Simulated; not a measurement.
**RuN₂+ (doublet): from a generated start to a stationary point**

Computed with an electronic-structure code, Gaussian basis. Level: UKS PBE0/def2-TZVP.

### 1 The system as given

3 atoms, charge 1, spin multiplicity 2.

Atoms are counted from 1 here; the program's logs count them from 0.

Bond lengths: Ru1–N2 1.839 Å, N2–N3 1.094 Å. Angles: Ru1–N2–N3 180.0°.

As a file:

```
Ru    0.00000    0.00000   -1.59038
N     0.00000    0.00000    0.24833
N     0.00000    0.00000    1.34205
```

The start was built by rule and, where that kept it together, relaxed with GFN2-xTB. Sticks and bond lists go by distance. No spin-orbit coupling is included. Elements past krypton take def2 core potentials. 

### 2 Relaxation

File in.yaml:

```yaml
crystal:
  periodic: [false, false, false]
  atoms:
    - {symbol: Ru, position_ang: [0.000000, 0.000000, -1.590383]}
    - {symbol: N, position_ang: [0.000000, 0.000000, 0.248330]}
    - {symbol: N, position_ang: [0.000000, 0.000000, 1.342053]}
basis:
  gaussian: {orbitals: def2-TZVP}
total_charge: 1
magnetization: {spin_polarized: true, initial_magnetization: 1}
hamiltonian: {xc: pbe0}
relax: {f_tol: 0.004, max_steps: 80}
```

Started as:

```
$ dft run in.yaml --threads 1 --pin off --events-out ev --progress --plain --max-ram 2176MiB
```

What time and memory should one allow on 1 thread of Intel Xeon Platinum 8488C, shared host?

About 52 s, with a peak of 0.28 GiB.
